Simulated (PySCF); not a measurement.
# SrO (SMILES [O][Sr]) at r2SCAN/STO-3G

What is the vertical singlet–triplet gap of SrO at r2SCAN/STO-3G? Input form: a Python script.

The calculation is run with PySCF 2.14.0.

9 further runs of the same task are left out: 2 that didn't finish, 7 set aside as unsound or not needed.

### 1 The system as given

SrO: 2 atoms, total charge 0, spin state singlet. SMILES: `[O][Sr]`. The coordinates come from a PBE0-D4/def2-TZVP relaxation.

Bond lengths: O1–Sr2 1.912 Å.

### 2 A single-point energy at r2SCAN/STO-3G

File input.py:

```python
from pyscf import gto, dft

system = gto.M(
    atom='''
O      0.000000     0.000000     0.086001
Sr     0.000000     0.000000     3.699441
''',
    verbose=3,
    charge=0,
    basis='sto-3g',
    unit='bohr',
    max_memory=1860,
)

mf = dft.RKS(system)
mf.xc = 'r2scan'
mf.grids.level = 5
mf.conv_tol = 1e-10
mf.kernel()
if not mf.converged:
    mf = mf.newton().run(mf.mo_coeff, mf.mo_occ)

e_tot = mf.e_tot
print('E = %.10f Eh' % e_tot)
```

The run is started by

```console
$ OMP_NUM_THREADS=1 python input.py
```

Log:

```text
SCF not converged.
SCF energy = -3167.25116215016
converged SCF energy = -3174.59096584553
E = -3174.5909658455 Eh
```

It took 23 s on 1 thread of Arm Neoverse V1, shared host; peak memory 0.26 GiB.

### 3 The triplet, same level

File run.py:

```python
from pyscf import gto, dft

molecule = gto.M(
    atom='''
O      0.000000     0.000000     0.045510
Sr     0.000000     0.000000     1.957660
''',
    verbose=4,
    spin=2,
    charge=0,
    basis='sto-3g',
    max_memory=1860,
)

calc0 = dft.UKS(molecule, xc='r2scan')
calc0.grids.level = 5
calc0.conv_tol = 1e-10
calc0.kernel()
if not calc0.converged:
    calc0 = calc0.newton().run(calc0.mo_coeff, calc0.mo_occ)

etot = calc0.e_tot
print('E(%s) = %.9f' % ('R2SCAN', etot))
```

The run is started by

```console
$ OMP_NUM_THREADS=1 python run.py
```

Log:

```text
PySCF version 2.14.0

[INPUT] num. atoms = 2
[INPUT] num. electrons = 46
[INPUT] charge = 0
[INPUT] spin (= nelec alpha-beta = 2S) = 2
[INPUT] symmetry False subgroup None
[INPUT] Mole.unit = angstrom
[INPUT] Symbol           X                Y                Z      unit          X                Y                Z       unit  Magmom
[INPUT]  1 O      0.000000000000   0.000000000000   0.045510000000 AA    0.000000000000   0.000000000000   0.086001435929 Bohr   0.0
[INPUT]  2 Sr     0.000000000000   0.000000000000   1.957660000000 AA    0.000000000000   0.000000000000   3.699441245016 Bohr   0.0

nuclear repulsion = 84.1303622203698
number of shells = 13
number of NR pGTOs = 81
number of NR cGTOs = 27
basis = sto-3g
ecp = {}

[... 42 lines left out ...]
WARN: beta  nocc = 22  HOMO 0.23444334718577 >= LUMO 0.234443347185777
[... 14 lines left out ...]
WARN: beta  nocc = 22  HOMO 0.0152104174508834 >= LUMO 0.0154568305764724
[... 6 lines left out ...]
WARN: beta  nocc = 22  HOMO 0.048549497358171 >= LUMO 0.0485937167504412
[... 40 lines left out ...]
converged SCF energy = -3174.58961346744  <S^2> = 2.0041187  2S+1 = 3.0027446
E(R2SCAN) = -3174.589613467
```

Run time: 7.2 s. Hardware: 1 thread of Arm Neoverse V1, shared host; peak memory 0.21 GiB.

### 4 Results

Level: r2SCAN/STO-3G.

| quantity | value |
| --- | --- |
| singlet: total energy | -3174.59097 Eh |
| singlet: dipole moment | 3.00 D |
| singlet: HOMO energy | 0.70 eV |
| singlet: LUMO energy | 1.89 eV |
| singlet: HOMO–LUMO gap | 1.19 eV |
| triplet: total energy | -3174.58961 Eh |
| triplet: dipole moment | 1.27 D |
| triplet: HOMO energy (highest over α and β) | 0.93 eV |
| triplet: LUMO energy (lowest over α and β) | 1.93 eV |
| triplet: ⟨S²⟩ | 2.004 |
| vertical energy of the triplet above the singlet | 0.037 eV |

What this shows: At this shape the triplet lies 0.04 eV (0.8 kcal/mol) above the singlet. In a minimal basis such a difference can be off by several eV, whatever the method. Relativity is left out (singlet) although the molecule holds a heavy atom. Relativity is left out (triplet) although the molecule holds a heavy atom.
